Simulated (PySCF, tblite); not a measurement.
# C4H9BF2O: geometry, infrared bands and NMR shifts

Wanted: the infrared bands and NMR shifts of C4H9BF2O (`C[C@@H](O)[C@@H](C)B(F)F`), by calculation.

Computed with tblite 0.8.0 and PySCF 2.14.0, with density-fitted response routines of our own, on a single molecule in the gas phase. Atoms are numbered from 0 throughout.

## Step 1: The starting structure

17 atoms, charge 0, multiplicity 1; geometry from: force field or distance geometry start.

Bonds of the start (Å): C0–C1 1.51, C1–O2 1.39, C1–C3 1.49, C3–C4 1.54, C3–B5 1.58, B5–F6 1.47, B5–F7 1.46, C0–H8 1.11, C0–H9 1.09, C0–H10 1.13, C1–H11 1.12, O2–H12 1.02, C3–H13 1.10, C4–H14 1.10, C4–H15 1.11, C4–H16 1.11.

## Step 2: Relaxing the molecule with GFN2-xTB

The job: settings as JSON, then the geometry in Å.

```
{"job": {"kind": "relax", "xc": "GFN2-xTB", "basis": "xTB"}, "charge": 0, "multiplicity": 1}
C     -1.737500     0.434000    -0.703000
C     -0.849800    -0.217300     0.327100
O     -0.868600    -1.600000     0.150800
C      0.506300     0.393800     0.216200
C      1.517100    -0.188900     1.224500
B      1.134100     0.309000    -1.227100
F      2.102800     1.376900    -1.519400
F      1.572400    -0.998600    -1.702600
H     -1.680700     1.524100    -0.522300
H     -1.515300     0.121700    -1.721000
H     -2.809000     0.141500    -0.509500
H     -1.260700    -0.014500     1.346100
H     -1.774700    -1.794000    -0.267200
H      0.422600     1.465100     0.470800
H      0.959700    -0.439100     2.140900
H      2.013000    -1.097700     0.815700
H      2.261200     0.596000     1.470000
```

The run is started by

```console
$ OMP_NUM_THREADS=1 python probes_run.py task.json out
```

This one command runs all jobs of the session in turn.

Standard output:

```text
step      E/eV     max force
  0    -760.87760    4.793
  1    -761.60381    2.735
  2    -761.84362    2.909
  3    -761.95574    1.163
  4    -762.02833    0.589
  5    -762.06030    0.688
  6    -762.07651    0.479
  7    -762.09063    0.354
  8    -762.10254    0.392
  9    -762.11228    0.330
 10    -762.11858    0.174
 11    -762.12414    0.194
 12    -762.12964    0.227
 13    -762.13517    0.209
 14    -762.14099    0.244
 15    -762.14836    0.285
 16    -762.15825    0.277
 17    -762.16810    0.262
 18    -762.17439    0.169
 19    -762.17828    0.157
 20    -762.18082    0.118
 21    -762.18323    0.135
 22    -762.18615    0.116
 23    -762.18896    0.143
 24    -762.19145    0.145
 25    -762.19377    0.120
 26    -762.19610    0.099
 27    -762.19802    0.098
 28    -762.19918    0.083
 29    -762.19993    0.089
 30    -762.20088    0.088
 31    -762.20237    0.108
 32    -762.20426    0.100
 33    -762.20611    0.093
 34    -762.20768    0.102
 35    -762.20925    0.138
 36    -762.21112    0.117
 37    -762.21365    0.124
 38    -762.21613    0.118
 39    -762.21757    0.097
 40    -762.21869    0.079
 41    -762.21974    0.068
 42    -762.22054    0.063
 43    -762.22109    0.053
 44    -762.22146    0.046
 45    -762.22180    0.045
 46    -762.22213    0.042
 47    -762.22252    0.055
 48    -762.22287    0.052
 49    -762.22312    0.041
 50    -762.22328    0.038
 51    -762.22341    0.032
 52    -762.22354    0.029
 53    -762.22367    0.025
 54    -762.22377    0.026
 55    -762.22389    0.028
 56    -762.22401    0.035
 57    -762.22412    0.028
 58    -762.22423    0.028
 59    -762.22433    0.032
 60    -762.22445    0.028
 61    -762.22454    0.025
 62    -762.22461    0.018
 63    -762.22466    0.019
 64    -762.22472    0.020
 65    -762.22478    0.022
 66    -762.22484    0.022
 67    -762.22489    0.019
 68    -762.22495    0.021
 69    -762.22501    0.019
 70    -762.22506    0.014
 71    -762.22509    0.014
 72    -762.22512    0.017
 73    -762.22515    0.020
 74    -762.22521    0.020
 75    -762.22527    0.020
 76    -762.22534    0.023
 77    -762.22545    0.026
 78    -762.22567    0.036
 79    -762.22618    0.050
 80    -762.22666    0.124
 81    -762.22742    0.087
 82    -762.22817    0.059
 83    -762.22878    0.090
 84    -762.22916    0.079
 85    -762.22995    0.086
 86    -762.23085    0.159
 87    -762.23147    0.064
 88    -762.23218    0.114
 89    -762.23351    0.145
 90    -762.23500    0.107
 91    -762.23637    0.123
 92    -762.23781    0.110
 93    -762.23617    0.422
 94    -762.24132    0.101
 95    -762.24366    0.094
 96    -762.24657    0.387
 97    -762.24898    0.065
 98    -762.25010    0.093
 99    -762.25106    0.169
100    -762.25174    0.096
101    -762.25245    0.041
102    -762.25288    0.061
103    -762.25319    0.051
104    -762.25356    0.065
105    -762.25428    0.064
106    -762.25471    0.083
107    -762.25518    0.075
108    -762.25563    0.108
109    -762.25651    0.094
110    -762.25771    0.155
111    -762.25945    0.076
112    -762.26038    0.229
113    -762.26216    0.071
114    -762.26342    0.112
115    -762.26361    0.395
116    -762.26564    0.147
117    -762.26701    0.041
118    -762.26800    0.215
119    -762.26905    0.124
120    -762.27141    0.131
121    -762.27290    0.088
122    -762.27251    0.339
123    -762.27418    0.136
124    -762.27490    0.074
125    -762.27545    0.108
126    -762.27605    0.130
127    -762.27697    0.108
128    -762.27739    0.107
129    -762.27786    0.062
130    -762.27823    0.072
131    -762.27849    0.040
132    -762.27865    0.088
133    -762.27890    0.056
134    -762.27933    0.033
135    -762.27964    0.060
136    -762.27987    0.034
137    -762.28003    0.044
138    -762.28025    0.043
139    -762.28044    0.033
140    -762.28058    0.036
141    -762.28070    0.037
142    -762.28086    0.035
143    -762.28103    0.033
144    -762.28119    0.037
145    -762.28137    0.037
146    -762.28163    0.047
147    -762.28195    0.051
148    -762.28220    0.039
149    -762.28236    0.032
150    -762.28249    0.033
151    -762.28264    0.036
152    -762.28279    0.051
153    -762.28289    0.057
154    -762.28298    0.049
155    -762.28307    0.038
156    -762.28325    0.026
157    -762.28332    0.018
158    -762.28339    0.011
159    -762.28341    0.009
```

The steps of the relaxation: (not every step is listed)

```tsv
step	energy from step 0 (eV)	largest force (eV/Å)
0	0.0000	4.7926
1	-0.7262	2.7351
2	-0.9660	2.9092
3	-1.0781	1.1630
4	-1.1507	0.5893
5	-1.1827	0.6883
6	-1.1989	0.4792
7	-1.2130	0.3539
8	-1.2249	0.3919
22	-1.3085	0.1158
36	-1.3335	0.1174
50	-1.3457	0.0384
64	-1.3471	0.0198
78	-1.3481	0.0365
92	-1.3602	0.1096
106	-1.3771	0.0829
120	-1.3938	0.1309
134	-1.4017	0.0334
148	-1.4046	0.0392
154	-1.4054	0.0487
155	-1.4055	0.0385
156	-1.4056	0.0258
157	-1.4057	0.0185
158	-1.4058	0.0110
159	-1.4058	0.0095
```

Close pairs (by a distance rule), those that changed most:

```tsv
bond	before (Å)	after (Å)	change (Å)
B5–F6	1.471	1.314	-0.157
B5–F7	1.459	1.319	-0.140
C1–C3	1.492	1.545	+0.054
O2–H12	1.017	0.964	-0.053
C0–H10	1.127	1.089	-0.038
C4–H15	1.113	1.086	-0.027
C4–H16	1.109	1.086	-0.023
C1–O2	1.394	1.417	+0.023
```

The final coordinates are the input of the step that follows.

## Step 3: Infrared spectrum with GFN2-xTB

The job: settings as JSON, then the geometry in Å.

```
{"job": {"kind": "ir", "xc": "GFN2-xTB", "basis": "xTB"}, "charge": 0, "multiplicity": 1}
C     -1.846719     0.381983    -0.626612
C     -0.777299    -0.284327     0.237360
O     -0.511611    -1.606307    -0.196626
C      0.573075     0.465924     0.193185
C      1.440927     0.062637     1.391582
B      1.309588     0.181122    -1.192384
F      2.518769    -0.327401    -1.277152
F      0.788711     0.488817    -2.364613
H     -2.040015     1.391512    -0.275060
H     -1.523787     0.423096    -1.662761
H     -2.775820    -0.184433    -0.573988
H     -1.131597    -0.309661     1.282225
H     -1.344159    -2.086960    -0.262349
H      0.347968     1.535775     0.269182
H      0.949569     0.324707     2.325787
H      1.612261    -1.009618     1.373732
H      2.403140     0.565163     1.348581
```

Standard output:

```text
mode    cm-1     km/mol
  1      32.2      0.23
  2      49.0      0.12
  3     133.2      1.86
  4     179.3      0.64
  5     199.2      1.33
  6     214.4      0.84
  7     247.5      9.84
  8     295.4    128.12
  9     318.6      4.17
 10     398.8     33.56
 11     412.0     37.95
 12     454.3     14.35
 13     517.4      6.66
 14     616.5     24.38
 15     726.2     21.92
 16     861.3      0.36
 17     956.4     19.99
 18    1004.3      3.53
 19    1029.7     27.48
 20    1050.4     22.11
 21    1076.6     17.68
 22    1124.7     40.13
 23    1153.4     94.03
 24    1175.4      3.65
 25    1221.5    164.55
 26    1270.1     69.70
 27    1286.0    269.43
 28    1293.8    296.74
 29    1323.3     23.42
 30    1351.7     34.92
 31    1407.4      2.78
 32    1409.3      4.91
 33    1487.2      4.02
 34    1493.8      3.49
 35    1494.5      1.96
 36    1499.5     10.09
 37    2823.2     81.84
 38    2925.4     31.20
 39    3014.9     37.34
 40    3029.9     36.30
 41    3048.5     22.19
 42    3048.9     32.12
 43    3061.6     14.05
 44    3066.0     11.90
 45    3544.9      7.66
```

The strongest bands and the atoms that carry them (share of the mass-weighted mode):

```tsv
cm⁻¹	km/mol	atoms
295	128.1	H12 84 %
1125	40.1	C3 30 %, C1 16 %, C4 12 %
1153	94.0	C1 19 %, C3 18 %, H12 11 %
1222	164.6	B5 40 %, H13 13 %, F7 13 %, H11 11 %
1270	69.7	H13 36 %, B5 19 %, H11 14 %
1286	269.4	B5 50 %, H13 17 %, F6 11 %
1294	296.7	B5 25 %, C3 22 %, H12 18 %
2823	81.8	H11 93 %
```

## Step 4: Nuclear shieldings: PBE0/pcSseg-1

Same as in step 3 but for these lines:

```diff
@@ -1,2 +1,2 @@
-{"job": {"kind": "ir", "xc": "GFN2-xTB", "basis": "xTB"}, "charge": 0, "multiplicity": 1}
+{"job": {"kind": "nmr", "xc": "PBE0", "basis": "pcSseg-1"}, "charge": 0, "multiplicity": 1}
 C     -1.846719     0.381983    -0.626612
```

Method: GIAO PBE0/pcSseg-1 NMR shielding, non-relativistic, gas phase.

Standard output:

```text
coarse grid: 14272 points
cycle   1  E = -456.9960030568  dE =  8.433e-01  |g| = 8.633e-01  |ddm| = 3.447e+00
cycle   2  E = -456.9005206768  dE =  9.548e-02  |g| = 1.178e+00  |ddm| = 1.355e+00
cycle   3  E = -457.1276615092  dE = -2.271e-01  |g| = 8.898e-02  |ddm| = 8.504e-01
cycle   4  E = -457.1291126323  dE = -1.451e-03  |g| = 3.542e-02  |ddm| = 8.993e-02
cycle   5  E = -457.1293814898  dE = -2.689e-04  |g| = 5.889e-03  |ddm| = 2.961e-02
cycle   6  E = -457.1293856498  dE = -4.160e-06  |g| = 2.835e-03  |ddm| = 4.692e-03
final grid: 138808 points
cycle   7  E = -457.1966378769  dE = -7.372e-05  |g| = 1.193e-02  |ddm| = 3.058e-02
cycle   8  E = -457.1966162266  dE =  2.165e-05  |g| = 1.628e-02  |ddm| = 1.870e-02
cycle   9  E = -457.1966641960  dE = -4.797e-05  |g| = 1.235e-03  |ddm| = 1.096e-02
cycle  10  E = -457.1966644844  dE = -2.884e-07  |g| = 2.467e-04  |ddm| = 1.121e-03
cycle  11  E = -457.1966644962  dE = -1.185e-08  |g| = 5.812e-05  |ddm| = 2.244e-04
cycle  12  E = -457.1966644969  dE = -6.622e-10  |g| = 2.024e-05  |ddm| = 6.029e-05
converged SCF energy = -457.1966644969

GIAO shielding tensors (ppm)
atom      isotropic    diamagn.    paramagn.     s11        s22        s33       span
  0 C      159.088     248.852     -89.765    135.619    156.183    185.461     49.842
  1 C      108.352     243.786    -135.434     94.034     99.651    131.371     37.338
  2 O      265.753     390.547    -124.795    223.742    263.296    310.220     86.478
  3 C      154.533     253.667     -99.133    142.103    149.161    172.337     30.234
  4 C      170.338     246.045     -75.706    152.639    172.515    185.861     33.223
  5 B       72.230     192.998    -120.767     47.081     79.098     90.513     43.431
  6 F      234.859     467.105    -232.247     46.495    287.769    370.312    323.816
  7 F      240.607     469.503    -228.896     66.679    292.217    362.925    296.246
  8 H       30.628      30.624       0.004     26.495     28.534     36.854     10.358
  9 H       29.661      30.810      -1.149     25.016     30.340     33.627      8.611
 10 H       30.635      30.142       0.493     26.784     28.060     37.061     10.277
 11 H       27.745      32.499      -4.754     25.427     26.486     31.321      5.894
 12 H       31.103      32.841      -1.738     22.283     27.383     43.642     21.359
 13 H       30.603      33.267      -2.663     25.846     30.717     35.247      9.400
 14 H       30.815      29.958       0.857     26.173     28.636     37.637     11.465
 15 H       29.950      30.026      -0.076     26.033     28.801     35.016      8.983
 16 H       30.505      29.095       1.410     25.584     28.455     37.477     11.893
```

Wall time 45 s (1 thread of Arm Neoverse N1, shared host); peak memory 0.82 GiB.

The references, computed at this level on geometries of the same kind, shield at (ppm): ¹H TMS 31.72, ¹³C TMS 186.9, ¹⁹F CFCl3 170.9, ¹⁷O H2O 336.1, ¹¹B BF3·OEt2 100.1. Their shielding less the atom's gives the shift. The references are single molecules in the gas phase, so shifts against H2O, NH3, PH3, H3PO4 or CFCl3 are not on the usual liquid scales and can be off by tens of ppm. Atoms listed in one row are averaged.

```tsv
atoms	environment	σ (ppm)	δ (ppm)	δ scaled to CDCl3
C1	sp3 CH bonded to O	108.4	78.6	74.8
C3	sp3 CH bonded to B	154.5	32.4	29.7
C0	methyl carbon	159.1	27.8	25.3
C4	methyl carbon	170.3	16.6	14.3
H11	hydrogen on an sp3 CH bonded to O	27.75	3.97	3.85
H8, H9, H10	hydrogen on a methyl carbon	30.31	1.41	1.43
H14, H15, H16	hydrogen on a methyl carbon	30.42	1.29	1.32
H13	hydrogen on an sp3 CH bonded to B	30.60	1.11	1.16
H12	hydrogen on an alcohol oxygen	31.10	0.61	–
O2	alcohol oxygen	265.8	70.3	–
B5	boron bonded to C, 2 F	72.2	27.8	–
F6, F7	fluorine bonded to B	237.7	-66.8	–
```

The scaled column applies a straight-line fit of computed shieldings to shifts measured in CDCl3, and one for carbons that bear F (root-mean-square error 0.16 ppm for H, 1.9 ppm for C).

Charges from the same density, by scheme (e):

```tsv
atoms	Mulliken	IAO	Hirshfeld	ESP fit
C0	-0.23	-0.44	-0.13	-0.58
C1	-0.02	0.12	0.05	0.36
O2	-0.44	-0.55	-0.21	-0.64
C3	-0.51	-0.29	-0.10	-0.02
C4	-0.21	-0.41	-0.12	-0.46
B5	0.80	0.73	0.31	0.65
F6, F7	-0.29	-0.31	-0.13	-0.29
```

Mayer bond orders: C0–C1 1.04, C1–O2 0.94, C1–C3 0.98, C3–C4 1.04, C3–B5 0.91, B5–F6 1.14, B5–F7 1.10.

## Step 5: What came out

```
                                                                 quantity                             value
                                strongest single infrared mode (GFN2-xTB)             1294 cm⁻¹, 297 km/mol
                                             zero-point energy (GFN2-xTB)                     83.4 kcal/mol
                                   ¹³C shifts against TMS (PBE0/pcSseg-1)        78.6, 32.4, 27.8, 16.6 ppm
   ¹H shifts against TMS (PBE0/pcSseg-1, means over atoms taken as alike)  3.97, 1.41, 1.29, 1.11, 0.61 ppm
                                   ¹⁷O shifts against H2O (PBE0/pcSseg-1)                          70.3 ppm
                              ¹¹B shifts against BF3·OEt2 (PBE0/pcSseg-1)                          27.8 ppm
¹⁹F shifts against CFCl3 (PBE0/pcSseg-1, means over atoms taken as alike)                         -66.8 ppm
```

In words: The optimisation took 159 steps and gained 1.406 eV; among the close pairs (by a distance rule), B5–F6 changed most, from 1.471 to 1.314 Å. No mode is imaginary among the 45: a minimum at this level. The strongest single mode, at 1294 cm⁻¹, is spread over several atoms, B5, C3, H12 among them. Unscaled tight-binding wavenumbers are off by several per cent, some by more. Its intensities can rank the bands wrongly. H11 (hydrogen on an sp3 CH bonded to O) lies farthest downfield among hydrogen, at 3.97 ppm; its carbon carries O, which withdraws density. At PBE0/pcSseg-1: Shielding is most anisotropic at F6, F7 (span 310 ppm, paramagnetic term -231 ppm).
